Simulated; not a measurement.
# Sc4SiN: from a guess to a relaxed structure, part 3 of 3

Aim: relax a trial structure of Sc4SiN and see where it ends.

DFT PBE, scalar-relativistic, plane waves, PAW. The steps go on from the part before.

### Step 6. Full relaxation

The end of the coarse run is made exact in the group found at a tolerance of 0.06 Å and reduced to its primitive cell.

input.yaml reads:

```yaml
crystal:
  lattice:
    - [0.0, 3.8528191815, 3.8528191815]
    - [3.8528191815, 0.0, 3.8528191815]
    - [3.8528191815, 3.8528191815, 0.0]
  atoms:
    - { symbol: Sc, position: [0.6260630663, 0.6260630663, 0.1218108012] }
    - { symbol: Sc, position: [0.6260630663, 0.1218108012, 0.6260630663] }
    - { symbol: Sc, position: [0.1218108012, 0.6260630663, 0.6260630663] }
    - { symbol: Sc, position: [0.6260630663, 0.6260630663, 0.6260630663] }
    - { symbol: Si, position: [0.0, 0.0, 0.0] }
    - { symbol: "N", position: [0.25, 0.25, 0.25] }
basis:
  ecutwfc: 420
kpoints:
  mp_grid: { grid: [8, 8, 8] }
hamiltonian:
  xc: pbe
scf:
  occupations: { method: gaussian, width: 0.1 }
output:
  forces: true
  stress: true
  eigenvalues: true
  write_density: true
  write_potential: true
  elf: true
  volumetric_format: npy
relax:
  adjacent_minimum: "off"
  f_tol: 0.01
  max_steps: 80
  cell: { stress_tol: 0.05 }
```

The run is started by

```sh
$ dft run input.yaml --threads 1 --pin off --max-ram 2560MiB --backend cpu --events-out ev --progress --plain --runs-dir out
```

Output:

```text
Warning: RAYON_NUM_THREADS=1 ignored (pool sized by the plan → 1); use --threads N
Engine: dft, x86_64-unknown-linux-gnu
Pseudopotentials: kind: paw
Pseudopotential: Sc, paw, valence charge 11, recommended cutoff 420 eV (normal), Sc.paw
Pseudopotential: Si, paw, valence charge 4, recommended cutoff 420 eV (normal), Si.paw
Pseudopotential: N, paw, valence charge 5, recommended cutoff 420 eV (normal), N.paw
Functional definition: PBE
  parameter kappa = 0.804
  parameter beta = 0.06672455060314922
  exchange = pbe_x(kappa = kappa, mu = beta*pi^2/3)
  correlation = pbe_c(beta = beta)
Crystal: 6 atoms, lattice volume = 114.384 Å³
Basis set: ecut = 420 eV, 2229 PW (Γ), exchange–correlation on 80×80×80 points (8 copies of the dense FFT grid, shifted against one another)
Bands: 33, of which v1, the nominal top of the filled ones, is band 27 counted from 1 (26 counted from 0)
Symmetry: 24 space group operations
Space group: F-43m (ITA 216), of the structure as read, at distance tolerance 4.9e-5 Å
k-points: 29 of 512 (time reversal used)
Non-local potential: Sc, projectors of the file, l = 0: 3, l = 1: 2, l = 2: 3, l = 3: 1
Non-local potential: Si, projectors of the file, l = 0: 2, l = 1: 2, l = 2: 2
Non-local potential: N, projectors of the file, l = 0: 2, l = 1: 2, l = 2: 1
PAW form: soft (Blöchl's): semilocal exchange-correlation on the pseudo side does not see the compensation charge
PAW one-centre angular grid: Sc, 590 points (default); XC on 64 Gauss nodes
PAW one-centre angular grid: Si, 110 points (default); XC on 64 Gauss nodes
PAW one-centre angular grid: N, 110 points (default); XC on 64 Gauss nodes
Initial density: superposition of atomic densities (neutral atoms: chi_scale 0, normalization atom), corrected by the library's trained network
Initial wavefunctions: pseudopotential atomic-orbital guess
Functional: x = pbe(κ = 0.804, μ = 0.2195149727645171), c = pbe(β = 0.06672455060314922)
SCF iter   1: F=—  HF=-9557.511260 eV  |F-HF|=—  |Δ(HF+E_count)|=         —  Δρ=7.10e-3  dr2=1.03e-1  ethr=1.77e-3  ⟨swp⟩=5.4  Hψ=4072  notcnv=0
preconditioner: auto → Kerker (q_TF=auto, 2.400 Å⁻¹)  [metal: Δε(μ)=0.026 eV  Ē_g=4.106 eV  σ=0.100 eV  W_gap=0.15  n_scr=26 (ndim 8)  ℏωp=15.9 eV  f_vac=0.000  D(μ)=6.57/eV (n_scr^D=58)]
SCF iter   2: F=—  HF=-9557.503563 eV  |F-HF|=—  |Δ(HF+E_count)|=   7.70e-3  Δρ=2.83e-3  dr2=1.43e-2  ethr=1.94e-4  ⟨swp⟩=1.0  Hψ=1189  notcnv=0
SCF iter   3: F=—  HF=-9557.502274 eV  |F-HF|=—  |Δ(HF+E_count)|=   1.29e-3  Δρ=9.03e-4  dr2=1.27e-3  ethr=2.70e-5  ⟨swp⟩=2.0  Hψ=1187  notcnv=0
SCF iter   4: F=—  HF=-9557.502198 eV  |F-HF|=—  |Δ(HF+E_count)|=   7.63e-5  Δρ=1.26e-4  dr2=2.46e-5  ethr=2.39e-6  ⟨swp⟩=2.0  Hψ=1215  notcnv=0
SCF iter   5: F=—  HF=-9557.502209 eV  |F-HF|=—  |Δ(HF+E_count)|=   1.08e-5  Δρ=2.99e-5  dr2=1.55e-6  ethr=4.65e-8  ⟨swp⟩=2.0  Hψ=1234  notcnv=0
SCF iter   6: F=—  HF=-9557.502209 eV  |F-HF|=—  |Δ(HF+E_count)|=   7.81e-8  Δρ=9.55e-6  dr2=1.27e-7  ethr=1.89e-10  ⟨swp⟩=12.8  Hψ=6520  notcnv=0
SCF iter   7: F=-9557.502209 eV  HF=-9557.502209 eV  |F-HF|=1.43e-9  |Δ(HF+E_count)|=   1.17e-8  Δρ=1.91e-6  dr2=6.05e-9  ethr=1.89e-10  ⟨swp⟩=7.3  Hψ=5218  notcnv=0
SCF 1 converged in 7 iterations: F = -9557.502209 eV  dr2 = 6.05e-9
relax step   1: F+E_penalty+E_count = -9557.50220904 eV  Δ(F+E_penalty+E_count) = +0.000e0 eV  max|allowed force component| = 1.033e-2 eV/Å  Δτ_max = 0.0000 Å  P = +0.260 GPa  Ω = 114.384 Å³  (7 SCF iters, dr2 threshold 1.00e-7 eV, accepted)
Crystal: 6 atoms, lattice volume = 114.953 Å³
Initial density: handed on by an earlier stage of this run
Initial wavefunctions: those handed on with the density
iter 1 solved again at ethr=1.15e-5 eV; its pass at ethr=3.10e-3 eV (dr2=6.11e-3 eV) is discarded
SCF iter   1: F=—  HF=-9557.502904 eV  |F-HF|=—  |Δ(HF+E_count)|=         —  Δρ=1.44e-3  dr2=6.04e-3  ethr=1.15e-5  ⟨swp⟩=1.0  Hψ=3867  notcnv=0
preconditioner: auto → Kerker (q_TF=auto, 2.398 Å⁻¹)  [metal: Δε(μ)=0.016 eV  Ē_g=4.137 eV  σ=0.100 eV  W_gap=0.09  n_scr=26 (ndim 8)  ℏωp=15.9 eV  f_vac=0.000  D(μ)=6.71/eV (n_scr^D=58)]
SCF iter   2: F=—  HF=-9557.502428 eV  |F-HF|=—  |Δ(HF+E_count)|=   4.75e-4  Δρ=4.47e-4  dr2=8.20e-4  ethr=1.14e-5  ⟨swp⟩=1.3  Hψ=966  notcnv=0
SCF iter   3: F=—  HF=-9557.502330 eV  |F-HF|=—  |Δ(HF+E_count)|=   9.80e-5  Δρ=1.17e-4  dr2=3.87e-5  ethr=1.55e-6  ⟨swp⟩=1.9  Hψ=1025  notcnv=0
SCF iter   4: F=—  HF=-9557.502336 eV  |F-HF|=—  |Δ(HF+E_count)|=   5.30e-6  Δρ=3.59e-5  dr2=2.47e-6  ethr=7.30e-8  ⟨swp⟩=2.0  Hψ=1271  notcnv=0
iter 5 did not close the SCF: its close was put off for the readings that it lacked (scf_convergence_deferred on its scf_iter line)
SCF iter   5: F=-9557.502335 eV  HF=-9557.502335 eV  |F-HF|=2.19e-8  |Δ(HF+E_count)|=   3.46e-7  Δρ=6.93e-6  dr2=8.57e-8  ethr=4.66e-9  ⟨swp⟩=2.0  Hψ=1248  notcnv=0
SCF iter   6: F=-9557.502335 eV  HF=-9557.502335 eV  |F-HF|=2.76e-10  |Δ(HF+E_count)|=   4.37e-9  Δρ=1.85e-6  dr2=2.93e-9  ethr=1.62e-10  ⟨swp⟩=6.2  Hψ=5305  notcnv=0
SCF 2 converged in 6 iterations: F = -9557.502335 eV  dr2 = 2.93e-9
relax step   2: F+E_penalty+E_count = -9557.50233540 eV  Δ(F+E_penalty+E_count) = -1.264e-4 eV  max|allowed force component| = 3.041e-3 eV/Å  Δτ_max = 0.0008 Å  P = +0.003 GPa  Ω = 114.953 Å³  energy of the carried Pulay correction = -3.586e-4 eV  (6 SCF iters, dr2 threshold 1.69e-7 eV, accepted)
Initial wavefunctions: pseudopotential atomic-orbital guess (no wavefunctions were taken with the density)
iter 1 solved again at ethr=5.91e-7 eV; its pass at ethr=3.10e-3 eV (dr2=3.13e-4 eV) is discarded
SCF iter   1: F=—  HF=-9557.502651 eV  |F-HF|=—  |Δ(HF+E_count)|=         —  Δρ=1.20e-5  dr2=4.69e-8  ethr=5.91e-7  ⟨swp⟩=3.1  Hψ=6317  notcnv=0
eigensolver tolerance schedule: the retry pair's looser diagonalisation over-reported the residual by 6675.91 of it (diagonalisation noise at an unbounded share of the residual, at the tolerance the schedule requests for it); recorded, not acted on — ethr = c·dr2/N_el stays at c = 1.0e-1
preconditioner: auto → Kerker (q_TF=auto, 2.398 Å⁻¹)  [metal: Δε(μ)=0.007 eV  Ē_g=4.127 eV  σ=0.100 eV  W_gap=0.04  n_scr=26 (ndim 8)  ℏωp=15.9 eV  f_vac=0.000  D(μ)=6.67/eV (n_scr^D=58)]
SCF iter   2: F=—  HF=-9557.502665 eV  |F-HF|=—  |Δ(HF+E_count)|=   1.46e-5  Δρ=5.99e-6  dr2=6.93e-9  ethr=8.86e-11  ⟨swp⟩=2.9  Hψ=1518  notcnv=0
SCF iter   3: F=—  HF=-9557.502665 eV  |F-HF|=—  |Δ(HF+E_count)|=   2.55e-8  Δρ=1.29e-6  dr2=8.94e-10  ethr=1.31e-11  ⟨swp⟩=2.0  Hψ=1297  notcnv=0
SCF iter   4: F=—  HF=-9557.502665 eV  |F-HF|=—  |Δ(HF+E_count)|=  9.62e-10  Δρ=2.60e-7  dr2=7.12e-11  ethr=1.69e-12  ⟨swp⟩=2.0  Hψ=1252  notcnv=0
iter 5 did not close the SCF: its close was put off for the readings that it lacked (scf_convergence_deferred on its scf_iter line)
SCF iter   5: F=-9557.502665 eV  HF=-9557.502665 eV  |F-HF|=3.64e-12  |Δ(HF+E_count)|=  2.18e-11  Δρ=7.80e-8  dr2=1.07e-11  ethr=1.00e-12  ⟨swp⟩=1.0  Hψ=957  notcnv=0
iter 6 did not close the SCF: its close was put off for the readings that it lacked (scf_convergence_deferred on its scf_iter line)
SCF iter   6: F=-9557.502665 eV  HF=-9557.502665 eV  |F-HF|=3.64e-12  |Δ(HF+E_count)|=  5.46e-12  Δρ=1.25e-8  dr2=2.93e-13  ethr=1.00e-12  ⟨swp⟩=1.0  Hψ=957  notcnv=0
iter 7 did not close the SCF: its close was put off for the readings that it lacked (scf_convergence_deferred on its scf_iter line)
SCF iter   7: F=-9557.502665 eV  HF=-9557.502665 eV  |F-HF|=3.64e-12  |Δ(HF+E_count)|=  1.82e-12  Δρ=4.88e-9  dr2=2.80e-14  ethr=1.00e-12  ⟨swp⟩=1.0  Hψ=957  notcnv=0
iter 8 did not close the SCF: its close was put off for the readings that it lacked (scf_convergence_deferred on its scf_iter line)
SCF iter   8: F=-9557.502665 eV  HF=-9557.502665 eV  |F-HF|=0.00e0  |Δ(HF+E_count)|=    0.00e0  Δρ=1.10e-9  dr2=1.85e-15  ethr=1.00e-12  ⟨swp⟩=1.0  Hψ=957  notcnv=0
SCF iter   9: F=-9557.502665 eV  HF=-9557.502665 eV  |F-HF|=3.64e-12  |Δ(HF+E_count)|=  1.82e-12  Δρ=3.39e-10  dr2=2.18e-16  ethr=1.00e-12  ⟨swp⟩=2.3  Hψ=2392  notcnv=0
SCF 3 converged in 9 iterations: F = -9557.502665 eV  dr2 = 2.18e-16
relax step   3: F+E_penalty+E_count = -9557.50266544 eV  Δ(F+E_penalty+E_count) = -3.300e-4 eV  max|allowed force component| = 3.050e-3 eV/Å  Δτ_max = 0.0000 Å  P = +0.007 GPa  Ω = 114.953 Å³  stress off target by 7.10e-3 GPa  SCF on the basis re-selected at this cell (its energy is not comparable with the rows above)  (9 SCF iters)
basis re-selected at this cell: Δ(F+E_penalty+E_count) = -3.300e-4 eV, ΔP = +0.004 GPa vs the last step (what re-selecting the basis moved, of the pressure what is left beyond the Pulay correction that the steps carried, after the strain that the cell walked since its last selection, with what the two solves' SCF thresholds leave and, on support functions, any second-order correction that the steps lacked; it is no measure of the basis error at this ecutwfc). This SCF's stress stands 7.10e-3 GPa from its target on what of the cell is left free (relax.cell.stress_tol is 5.00e-2 GPa) and its largest allowed force component is 3.05e-3 eV/Å (relax.f_tol is 1.00e-2 eV/Å): within both
SCF converged after 9 iterations
Free energy (F): -9557.502665 eV
Harris-Foulkes:  -9557.502665 eV  (|F-HF|=3.64e-12)
Internal energy: -9557.469304 eV  (E = F + TS)
E sigma→0 (E₀):  -9557.485985 eV
Entropy (-TS):   -0.033361 eV (-5.560 meV/atom)
Fermi energy:    9.583407 eV
--- Per-component energies (eV) ---
  E_band       = -620.981811
  E_kinetic    = 1213.197750
  E_local      = -3900.206473  (includes V_loc(G=0)·N_el)
  E_nonlocal   = 415.817768
  E_hartree    = 1390.169332
  E_xc         = -531.495340
  E_vxc        = -638.428967  (∫ρ·V_xc dr)
  E_paw        = -4464.956638  (= ΣΔE_a)
  E_vpaw       = -491.700686  (= ΣTr[D̂ρ^β])
  E_aug_tail   = 0.000131  (compensation charges beyond the density's cutoff)
  E_ewald      = -3679.995834
  E_smearing   = -0.033361  (= −TS)
  E_closure    = 0.000000  (closes the sum)
  Σ components = -9557.502665   (vs F -9557.502665, Δ=0.00e0)
--- Forces (eV/Å), atoms counted from 1 ---
  atom   1  Sc    -0.00305009    -0.00305009     0.00305009
  atom   2  Sc    -0.00305009     0.00305009    -0.00305009
  atom   3  Sc     0.00305009    -0.00305009    -0.00305009
  atom   4  Sc     0.00305009     0.00305009     0.00305009
  atom   5  Si     0.00000000     0.00000000     0.00000000
  atom   6  N      0.00000000     0.00000000     0.00000000
  max |Σ_I F_I| component: 1.57e-16 eV/Å
--- Stress (GPa, compression-positive) ---
        0.007099      -0.000000      -0.000000
       -0.000000       0.007099       0.000000
       -0.000000       0.000000       0.007099
  P = ⅓ Tr σ = 0.0071 GPa (0.071 kbar)
--- Band table (eV; the first three rows and the last of 29) ---
  k-point 0: bands = ["-39.8167", "-39.5069", "-39.5069", "-39.5069", "-19.4076", "-18.7283", "-18.7283", "-18.7283", "-18.5182", "-18.5182", "-17.9595", "-17.9595", "-17.9595", "-17.7156", "-17.7156", "-17.7156", "-2.6110", "2.5295", "6.2501", "6.8987", "6.8987", "6.8987", "8.4601", "8.4601", "8.4601", "8.8803", "8.8803", "8.8803", "9.7999", "9.7999", "11.2083", "12.6902", "12.6902"]
  k-point 1: bands = ["-39.8082", "-39.5159", "-39.5069", "-39.5069", "-19.3698", "-18.7182", "-18.7112", "-18.7112", "-18.5098", "-18.5098", "-17.9804", "-17.9804", "-17.9594", "-17.7723", "-17.7229", "-17.7229", "-2.5973", "2.5284", "6.3069", "6.9493", "6.9493", "7.0556", "8.0889", "8.3986", "8.3986", "9.0085", "9.0085", "9.0701", "9.8721", "9.8721", "11.5290", "12.3402", "12.3402"]
  k-point 2: bands = ["-39.7854", "-39.5402", "-39.5070", "-39.5070", "-19.2730", "-18.6793", "-18.6723", "-18.6723", "-18.4763", "-18.4763", "-18.0452", "-18.0452", "-17.9593", "-17.9294", "-17.7374", "-17.7374", "-2.5645", "2.5400", "6.3128", "7.0804", "7.0804", "7.2865", "7.9851", "8.3148", "8.3148", "9.2291", "9.2291", "9.3179", "10.1255", "10.1255", "11.6027", "11.7390", "11.7390"]
  k-point 28: bands = ["-39.6769", "-39.6515", "-39.5074", "-39.5074", "-18.8237", "-18.7714", "-18.5497", "-18.5318", "-18.3453", "-18.3247", "-18.2942", "-18.2917", "-18.0785", "-18.0770", "-17.8492", "-17.8479", "-2.4969", "2.6740", "6.3138", "6.3333", "7.8808", "7.9699", "8.4905", "8.6598", "9.0665", "9.2498", "9.5896", "9.6867", "10.3454", "10.4252", "10.6365", "11.0094", "11.5304"]
--- Relaxed structure (2 steps of the walk, 2 accepted, 1 SCFs on fresh bases) ---
  F+E_penalty+E_count = -9557.50266544 eV   max|allowed force component| = 3.050e-3 eV/Å   (the final SCF, on the basis selected at the relaxed cell)
  cell:  # Å, volume = 114.9531 Å³
    - [6.3055228907082925e-34, 3.859196418516148, 3.859196418516148]
    - [3.859196418516148, 1.4458118143341236e-33, 3.859196418516148]
    - [3.859196418516148, 3.859196418516148, 1.6305190505265886e-33]
  atoms:
    - { symbol: Sc, position: [0.6260058963618548, 0.6260058963618548, 0.12198231091443601] }
    - { symbol: Sc, position: [0.6260058963618548, 0.12198231091443601, 0.6260058963618549] }
    - { symbol: Sc, position: [0.12198231091443601, 0.6260058963618548, 0.6260058963618549] }
    - { symbol: Sc, position: [0.6260058963618548, 0.6260058963618548, 0.6260058963618548] }
    - { symbol: Si, position: [-4.048860632080317e-18, -4.053550713643153e-18, -4.037135428173228e-18] }
    - { symbol: N, position: [0.25, 0.25, 0.25] }
```

Wall time 27 s (1 thread of Intel Xeon Platinum 8375C at 2.90GHz (Ice Lake), shared host); peak memory 0.47 GiB.

The steps of the relaxation:

| step | energy from step 1 (eV/cell) | largest force component (eV/Å) | pressure (GPa) | volume (Å³) |
| --- | --- | --- | --- | --- |
| 1 | 0.0000 | 0.0103 | 0.26 | 114.38 |
| 2 | -0.0001 | 0.0030 | 0.00 | 114.95 |
| 3 | -0.0005 | 0.0031 | 0.01 | 114.95 |

Step 1 is the start. Step 3 repeats the geometry before it on a plane-wave basis chosen anew for that cell, so its energy need not be comparable with the rows above.

Lengths and angles in the start's conventional setting:

|  | before | after | change |
| --- | --- | --- | --- |
| a (Å) | 7.706 | 7.718 | +0.2 % |
| b (Å) | 7.706 | 7.718 | +0.2 % |
| c (Å) | 7.706 | 7.718 | +0.2 % |
| volume (Å³/atom) | 19.06 | 19.16 | +0.5 % |
| shortest distance (Å) | 2.701 | 2.707 | +0.2 % |
| space group (0.01 Å) | F-43m | F-43m | same |

The run keeps the 24 symmetry operations of the start, so it could not have lowered the symmetry.

The maps below are laid out on this run's own conventional cell (a, b, c = 7.718, 7.718, 7.718 Å).

Density in a lattice plane of the grid's cell (edges 7.72 and 7.72 Å, at 0.126 of the third edge), which holds Sc.

Values in e/Å³, 12 rows by 12 columns:
```
0.24 0.15 0.09 0.08 0.10 0.13 0.35 4.84 4.96 0.33 0.17 0.23
0.13 0.09 0.11 0.19 0.14 0.10 0.29 4.96 5.10 0.39 0.18 0.17
0.10 0.08 0.19 0.36 0.19 0.08 0.10 0.33 0.39 0.21 0.39 0.33
0.29 0.10 0.14 0.19 0.11 0.09 0.13 0.17 0.18 0.39 5.10 4.96
0.35 0.13 0.10 0.08 0.09 0.15 0.24 0.23 0.17 0.33 4.96 4.84
0.21 0.35 0.29 0.10 0.13 0.24 0.32 0.24 0.13 0.10 0.29 0.35
0.35 4.84 4.96 0.33 0.17 0.23 0.24 0.15 0.09 0.08 0.10 0.13
0.29 4.96 5.10 0.39 0.18 0.17 0.13 0.09 0.11 0.19 0.14 0.10
0.10 0.33 0.39 0.21 0.39 0.33 0.10 0.08 0.19 0.36 0.19 0.08
0.13 0.17 0.18 0.39 5.10 4.96 0.29 0.10 0.14 0.19 0.11 0.09
0.24 0.23 0.17 0.33 4.96 4.84 0.35 0.13 0.10 0.08 0.09 0.15
0.32 0.24 0.13 0.10 0.29 0.35 0.21 0.35 0.29 0.10 0.13 0.24
```
Columns run along the first of these edges and rows up along the second, over one cell in 12 and 12 even steps from the bottom left corner. Atoms in the plane (fractional): Sc at (0.37, 0.13), Sc at (0.87, 0.63), Sc at (0.13, 0.37), Sc at (0.63, 0.87).

ELF in the same plane.

Values, 12 rows by 12 columns:
```
0.76 0.47 0.17 0.18 0.25 0.32 0.19 0.64 0.66 0.18 0.58 0.82
0.50 0.17 0.18 0.48 0.43 0.25 0.17 0.66 0.63 0.21 0.49 0.58
0.08 0.18 0.48 0.71 0.48 0.18 0.08 0.18 0.21 0.15 0.21 0.18
0.17 0.25 0.43 0.48 0.18 0.17 0.50 0.58 0.49 0.21 0.63 0.66
0.19 0.32 0.25 0.18 0.17 0.47 0.76 0.82 0.58 0.18 0.66 0.64
0.18 0.19 0.17 0.08 0.50 0.76 0.79 0.76 0.50 0.08 0.17 0.19
0.19 0.64 0.66 0.18 0.58 0.82 0.76 0.47 0.17 0.18 0.25 0.32
0.17 0.66 0.63 0.21 0.49 0.58 0.50 0.17 0.18 0.48 0.43 0.25
0.08 0.18 0.21 0.15 0.21 0.18 0.08 0.18 0.48 0.71 0.48 0.18
0.50 0.58 0.49 0.21 0.63 0.66 0.17 0.25 0.43 0.48 0.18 0.17
0.76 0.82 0.58 0.18 0.66 0.64 0.19 0.32 0.25 0.18 0.17 0.47
0.79 0.76 0.50 0.08 0.17 0.19 0.18 0.19 0.17 0.08 0.50 0.76
```
Columns run along the first of these edges and rows up along the second, over one cell in 12 and 12 even steps from the bottom left corner. Atoms in the plane (fractional): Sc at (0.37, 0.13), Sc at (0.87, 0.63), Sc at (0.13, 0.37), Sc at (0.63, 0.87).

Both are smooth fields of the valence electrons: close to the nuclei they are not physical.

The highest ELF values outside the cores: 0.87 in the shell around Si, 1.0 Å from Si; 0.85 in the shell around N, 0.7 Å from N; 0.64 between the atoms, 1.7 Å from Sc.

### Step 7. Outcome

What follows sums up all 3 parts. Changes of volume or cell count from the first structure of part 1.

```
                                                              quantity                                                                      value
                                symmetry at the end (tolerance 0.05 Å)                                                space group F-43m (No. 216)
                                                     conventional cell  a = 7.718 Å, b = 7.718 Å, c = 7.718 Å, α = 90.00°, β = 90.00°, γ = 90.00°
                                                                volume                                                              19.16 Å³/atom
energy over the elements (uncorrected; H, N, O, F and Cl as molecules)                                                              +0.93 eV/atom
                                                       gap on the mesh                                                               none (metal)
```

In words: The space group F-43m (No. 216) is kept, and the volume per atom grows by 25.9 % from the first guess. With a positive formation energy it can't be a ground state. No finished test with a distortion of lower symmetry is shown, so the end may be a saddle point. A spin-polarised run here lost its starting moments, which speaks against magnetism, though one start doesn't rule it out. Other magnetic orders were not searched.
